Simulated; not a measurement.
# CrSBr (Pmmn): which magnetic order lies lowest

Program: an electronic-structure code. Level of theory: DFT PBE, scalar-relativistic, plane waves, PAW. These are calculated values, not measurements.

The runs add the D3(BJ) dispersion term to the functional named.

**1. The structure to begin with**

Symmetry: Pmmn, No. 59, orthorhombic system. The conventional cell has a = 3.513 Å, b = 4.691 Å, c = 7.918 Å, α = 90.00°, β = 90.00°, γ = 90.00°. Around Cr (site symmetry mm2) lie 4 S at 2.38 to 2.39 Å and 2 Br at 2.50 Å. S (site symmetry mm2) has 4 Cr at 2.38 to 2.39 Å as nearest neighbours. Br (site symmetry mm2) has 2 Cr at 2.50 Å as nearest neighbours.

Coordinates:

```
Cr S Br
1.0
     3.51276    0.00000    0.00000
     0.00000    4.69102    0.00000
     0.00000    0.00000    7.91778
Cr S Br
2 2 2
Direct
  0.50000 0.00000 0.87136
  0.00000 0.50000 0.12864
  0.50000 0.50000 0.92642
  0.00000 0.00000 0.07358
  0.00000 0.00000 0.64657
  0.50000 0.50000 0.35343
```

An earlier run at PBE left this cell at 21.745 Å³/atom and -0.01 GPa (8×6×4 mesh).

**2. Antiferromagnetic, in the primitive chemical cell**

input.yaml reads:

```yaml
crystal:
  lattice:
    - [3.5127626889, 0.0, 0.0]
    - [0.0, 4.6910171146, 0.0]
    - [0.0, 0.0, 7.9177809998]
  atoms:
    - { symbol: Cr, position: [0.5, 0.0, 0.8713583593], spin: 3.0 }
    - { symbol: Cr, position: [0.0, 0.5, 0.1286416407], spin: -3.0 }
    - { symbol: S, position: [0.5, 0.5, 0.9264180143] }
    - { symbol: S, position: [0.0, 0.0, 0.0735819857] }
    - { symbol: Br, position: [0.0, 0.0, 0.6465669208] }
    - { symbol: Br, position: [0.5, 0.5, 0.3534330792] }
basis:
  ecutwfc: 420
  ecutrho_ratio: 4
kpoints:
  mp_grid: { grid: [8, 6, 4] }
hamiltonian:
  xc: pbe
  dispersion: d3bj
scf:
  occupations: { method: gaussian, width: 0.05 }
  lower_state_search: "off"
output:
  forces: true
  stress: true
  eigenvalues: true
  populations: true
magnetization:
  spin_polarized: true
```

On the command line:

```console
dft run input.yaml --threads 8 --pin off --max-ram 22528MiB --backend cpu --events-out ev --progress --plain --runs-dir out
```

What time and memory should one allow on 8 threads of Intel Xeon 6975P-C (Granite Rapids), shared host?

About 9.3 s, with a peak of 0.84 GiB.
